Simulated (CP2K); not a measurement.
# SnNH4Cl (SMILES [NH2][SnH2][Cl]): PBE/TZV2P-MOLOPT-PBE-GTH (core potential)

Aim: the energy change on altering one bond length of SnNH4Cl at PBE/TZV2P-MOLOPT-PBE-GTH (core potential), from 2 runs. 

The calculation is run with CP2K 2026.2.

1 further run of the same task is left out (set aside as unsound or not needed).

**1. Starting point**

The species is SnNH4Cl (7 atoms), meant as a singlet with charge 0. As SMILES, `[NH2][SnH2][Cl]`. The coordinates come from a PBE0-D4/def2-TZVP relaxation. This is one conformer, not always the lowest.

Bond lengths: N1–Sn2 2.002 Å, Sn2–Cl3 2.335 Å, N1–H4 1.009 Å, N1–H5 1.009 Å, Sn2–H6 1.700 Å, Sn2–H7 1.700 Å. Angles: N1–Sn2–Cl3 106.6°, N1–Sn2–H6 110.9°, N1–Sn2–H7 110.9°, Cl3–Sn2–H6 105.3°, Cl3–Sn2–H7 105.3°, Sn2–N1–H4 116.4°, Sn2–N1–H5 116.4°, H6–Sn2–H7 117.0°, H4–N1–H5 109.9°.

**2. A single-point energy at PBE/TZV2P-MOLOPT-PBE-GTH (core potential)**

run.inp

```
&GLOBAL
   PROJECT_NAME run
   RUN_TYPE ENERGY
   PRINT_LEVEL MEDIUM
&END GLOBAL

&FORCE_EVAL
   METHOD QS
   &DFT
      BASIS_SET_FILE_NAME BASIS_MOLOPT_UZH
      POTENTIAL_FILE_NAME POTENTIAL_UZH
      ! Quickstep
      &QS
         METHOD GPW
         EPS_DEFAULT 1.0E-10
      &END QS
      ! plane-wave cutoff in Ry
      &MGRID
         CUTOFF 400
         REL_CUTOFF 50
         NGRIDS 4
      &END MGRID
      &POISSON
         PERIODIC NONE
         POISSON_SOLVER MULTIPOLE
      &END POISSON
      ! self-consistent field
      &SCF
         SCF_GUESS ATOMIC
         EPS_SCF 1.0E-06
         MAX_SCF 150
         ADDED_MOS 10
         &DIAGONALIZATION
            ALGORITHM STANDARD
         &END DIAGONALIZATION
         &MIXING
            METHOD PULAY_MIXING
            ALPHA 0.2
            NBUFFER 8
         &END MIXING
      &END SCF
      ! exchange and correlation
      &XC
         &XC_FUNCTIONAL PBE
         &END XC_FUNCTIONAL
      &END XC
      ! extra output
      &PRINT
         &MOMENTS
            PERIODIC F
            REFERENCE COM
            MAX_MOMENT 1
         &END MOMENTS
         &MO ON
            ENERGIES T
            OCCUPATION_NUMBERS T
            NDIGITS 6
            &EACH
               QS_SCF 0
            &END EACH
            ADD_LAST NUMERIC
         &END MO
         &HIRSHFELD OFF
         &END HIRSHFELD
      &END PRINT
   &END DFT
   ! atoms, cell and kinds
   &SUBSYS
      ! box in angstrom
      &CELL
         ABC 10.8 10.1 10.6
         PERIODIC NONE
      &END CELL
      &COORD
         N     -0.972800    -0.020100    -0.835200
         Sn     0.562300     0.041400     0.449100
         Cl     0.846400    -2.133500     1.251000
         H     -1.803500     0.485500    -0.566500
         H     -0.756400     0.165200    -1.803000
         H      0.172800     0.976800     1.814600
         H      2.012400     0.416800    -0.355700
      &END COORD
      &TOPOLOGY
         &CENTER_COORDINATES
         &END CENTER_COORDINATES
      &END TOPOLOGY
      &KIND N
         BASIS_SET TZV2P-MOLOPT-PBE-GTH-q5
         POTENTIAL GTH-PBE-q5
      &END KIND
      &KIND Sn
         BASIS_SET TZV2P-MOLOPT-PBE-GTH-q14
         POTENTIAL GTH-PBE-q14
      &END KIND
      &KIND Cl
         BASIS_SET TZV2P-MOLOPT-PBE-GTH-q7
         POTENTIAL GTH-PBE-q7
      &END KIND
      &KIND H
         BASIS_SET TZV2P-MOLOPT-PBE-GTH-q1
         POTENTIAL GTH-PBE-q1
      &END KIND
   &END SUBSYS
&END FORCE_EVAL
```

On the command line:

```sh
$ OMP_NUM_THREADS=1 cp2k.psmp -i run.inp > run.out 2>&1
```

The log of the run:

```text
CP2K| version string:                                       CP2K version 2026.2
[...]
 GLOBAL| Method name                                                        CP2K
[...]
 GLOBAL| Run type                                                         ENERGY
[...]
 DFT| Spin restricted Kohn-Sham (RKS) calculation                            RKS
 DFT| Multiplicity                                                             1
[...]
 DFT| Charge                                                                   0
[...]
 FUNCTIONAL| PBE:
 QS| Method:                                                                 GPW
[...]
 QS| Density cutoff [a.u.]:                                                200.0
[...]
 QS| Relative density cutoff [a.u.]:                                        25.0
[...]
                             - Atoms:                                          7
[...]
                             - Spherical basis functions:                    155
[...]
 Number of electrons:                                                         30
[...]
     1 NoMix/Diag. 0.20E+00    2.5     1.20825647       -94.5486710902 -9.45E+01
[...]
    19 Pulay/Diag. 0.20E+00    4.4     0.00000081       -94.8404135851 -1.05E-06
  *** SCF run converged in    19 steps ***
[...]
  Overlap energy of the core charge distribution:               0.00000027223932
  Self energy of the core charge distribution:               -171.53035431707650
  Core Hamiltonian energy:                                     48.89430187044015
  Hartree energy:                                              42.89058724134707
  Exchange-correlation energy:                                -15.09494865207512
  Total energy:                                               -94.84041358512508
[...]
                     Mulliken Population Analysis
 #  Atom  Element  Kind  Atomic population                           Net charge
       1     N        1          5.423606                             -0.423606
       2     Sn       2         13.129321                              0.870679
       3     Cl       3          7.413253                             -0.413253
       4     H        4          0.919337                              0.080663
       5     H        4          0.919544                              0.080456
       6     H        4          1.097620                             -0.097620
       7     H        4          1.097319                             -0.097319
 # Total charge                             30.000000                  0.000000
[...]
  Dipole moment [Debye]
    X= -0.4838726E+00 Y=  0.3214735E+01 Z= -0.1247853E+01  Total=      3.4822104
 ENERGY| Total FORCE_EVAL ( QS ) energy [hartree]            -94.840413585125077
[...]
```

It took 70 s on 1 thread of Intel Xeon at 2.70GHz, shared host; peak memory 1.5 GiB.

**3. The distorted shape**

molecule.xyz

```xyz
7

N     -0.723573    -0.171790    -0.915816
Sn     0.811527    -0.110290     0.368484
Cl     1.095627    -2.285190     1.170384
H     -1.803500     0.485500    -0.566500
H     -0.507173     0.013510    -1.883616
H      0.422027     0.825110     1.733984
H      2.261627     0.265110    -0.436316
```

molecule.inp

```
&FORCE_EVAL
    METHOD QUICKSTEP
    &DFT
        BASIS_SET_FILE_NAME BASIS_MOLOPT_UZH
        POTENTIAL_FILE_NAME POTENTIAL_UZH
        CHARGE 0
        MULTIPLICITY 1
        ! Quickstep
        &QS
            METHOD GPW
            EPS_DEFAULT 1.0E-10
        &END QS
        ! real-space grids
        &MGRID
            CUTOFF 400
            REL_CUTOFF 50
            NGRIDS 4
        &END MGRID
        ! no periodic images
        &POISSON
            PERIODIC NONE
            POISSON_SOLVER MULTIPOLE
        &END POISSON
        ! SCF settings
        &SCF
            SCF_GUESS ATOMIC
            EPS_SCF 1.0E-06
            MAX_SCF 150
            ADDED_MOS 10
            &DIAGONALIZATION
                ALGORITHM STANDARD
            &END DIAGONALIZATION
            &MIXING
                METHOD BROYDEN_MIXING
                ALPHA 0.2
                NBUFFER 8
            &END MIXING
        &END SCF
        &XC
            &XC_FUNCTIONAL PBE
            &END XC_FUNCTIONAL
        &END XC
        ! extra output
        &PRINT
            &MOMENTS
                PERIODIC F
                REFERENCE COM
                MAX_MOMENT 1
            &END MOMENTS
            &MO ON
                ENERGIES T
                OCCUPATION_NUMBERS T
                NDIGITS 6
                &EACH
                    QS_SCF 0
                &END EACH
                ADD_LAST NUMERIC
            &END MO
            &HIRSHFELD OFF
            &END HIRSHFELD
        &END PRINT
    &END DFT
    &SUBSYS
        ! vacuum box
        &CELL
            ABC [angstrom] 11.1 10.1 10.6
            PERIODIC NONE
        &END CELL
        &TOPOLOGY
            COORD_FILE_NAME molecule.xyz
            COORD_FILE_FORMAT XYZ
            &CENTER_COORDINATES
            &END CENTER_COORDINATES
        &END TOPOLOGY
        &KIND N
            BASIS_SET TZV2P-MOLOPT-PBE-GTH-q5
            POTENTIAL GTH-PBE-q5
        &END KIND
        &KIND Sn
            BASIS_SET TZV2P-MOLOPT-PBE-GTH-q14
            POTENTIAL GTH-PBE-q14
        &END KIND
        &KIND Cl
            BASIS_SET TZV2P-MOLOPT-PBE-GTH-q7
            POTENTIAL GTH-PBE-q7
        &END KIND
        &KIND H
            BASIS_SET TZV2P-MOLOPT-PBE-GTH-q1
            POTENTIAL GTH-PBE-q1
        &END KIND
    &END SUBSYS
&END FORCE_EVAL
&GLOBAL
    PROJECT molecule
    RUN_TYPE ENERGY
    PRINT_LEVEL MEDIUM
&END GLOBAL
```

On the command line:

```sh
$ OMP_NUM_THREADS=1 cp2k.psmp -i molecule.inp > molecule.out 2>&1
```

The log of the run:

```text
CP2K| version string:                                       CP2K version 2026.2
[...]
 GLOBAL| Method name                                                        CP2K
[...]
 GLOBAL| Run type                                                         ENERGY
[...]
 DFT| Spin restricted Kohn-Sham (RKS) calculation                            RKS
 DFT| Multiplicity                                                             1
[...]
 DFT| Charge                                                                   0
[...]
 FUNCTIONAL| PBE:
 QS| Method:                                                                 GPW
[...]
 QS| Density cutoff [a.u.]:                                                200.0
[...]
 QS| Relative density cutoff [a.u.]:                                        25.0
[...]
                             - Atoms:                                          7
[...]
                             - Spherical basis functions:                    155
[...]
 Number of electrons:                                                         30
[...]
     1 NoMix/Diag. 0.20E+00    2.4     1.21339852       -94.4975696916 -9.45E+01
[...]
    25 Broy./Diag. 0.20E+00    3.6     0.00000056       -94.8018058374  1.04E-07
  *** SCF run converged in    25 steps ***
[...]
  Overlap energy of the core charge distribution:               0.00000016418885
  Self energy of the core charge distribution:               -171.53035431707650
  Core Hamiltonian energy:                                     48.61567572627208
  Hartree energy:                                              43.10969864962355
  Exchange-correlation energy:                                -14.99682606042511
  Total energy:                                               -94.80180583741713
[...]
                     Mulliken Population Analysis
 #  Atom  Element  Kind  Atomic population                           Net charge
       1     N        1          5.572235                             -0.572235
       2     Sn       2         13.128580                              0.871420
       3     Cl       3          7.412141                             -0.412141
       4     H        4          0.777705                              0.222295
       5     H        4          0.913643                              0.086357
       6     H        4          1.098101                             -0.098101
       7     H        4          1.097595                             -0.097595
 # Total charge                             30.000000                 -0.000000
[...]
  Dipole moment [Debye]
    X= -0.5575261E+00 Y=  0.3212759E+01 Z= -0.1201337E+01  Total=      3.4750351
 ENERGY| Total FORCE_EVAL ( QS ) energy [hartree]            -94.801805837417135
[...]
```

Wall time 85 s (1 thread of Intel Xeon at 2.70GHz, shared host); peak memory 1.6 GiB.

**4. Summary of results**

Level: PBE/TZV2P-MOLOPT-PBE-GTH (core potential).

| quantity | value |
| --- | --- |
| first shape: total energy | -94.84041 Eh |
| first shape: dipole moment | 3.48 D |
| first shape: HOMO energy | -6.24 eV |
| first shape: LUMO energy | -1.56 eV |
| first shape: HOMO–LUMO gap | 4.67 eV |
| distorted shape: total energy | -94.80181 Eh |
| distorted shape: dipole moment | 3.48 D |
| distorted shape: HOMO energy | -6.15 eV |
| distorted shape: LUMO energy | -1.87 eV |
| distorted shape: HOMO–LUMO gap | 4.28 eV |
| energy change with the N1–H4 bond stretched from 1.009 to 1.312 Å | 1.051 eV |

In words: With the N1–H4 bond stretched from 1.009 to 1.312 Å the energy rises by 1.05 eV (24 kcal/mol). The first shape isn't relaxed at this level, so the change isn't measured from a minimum.
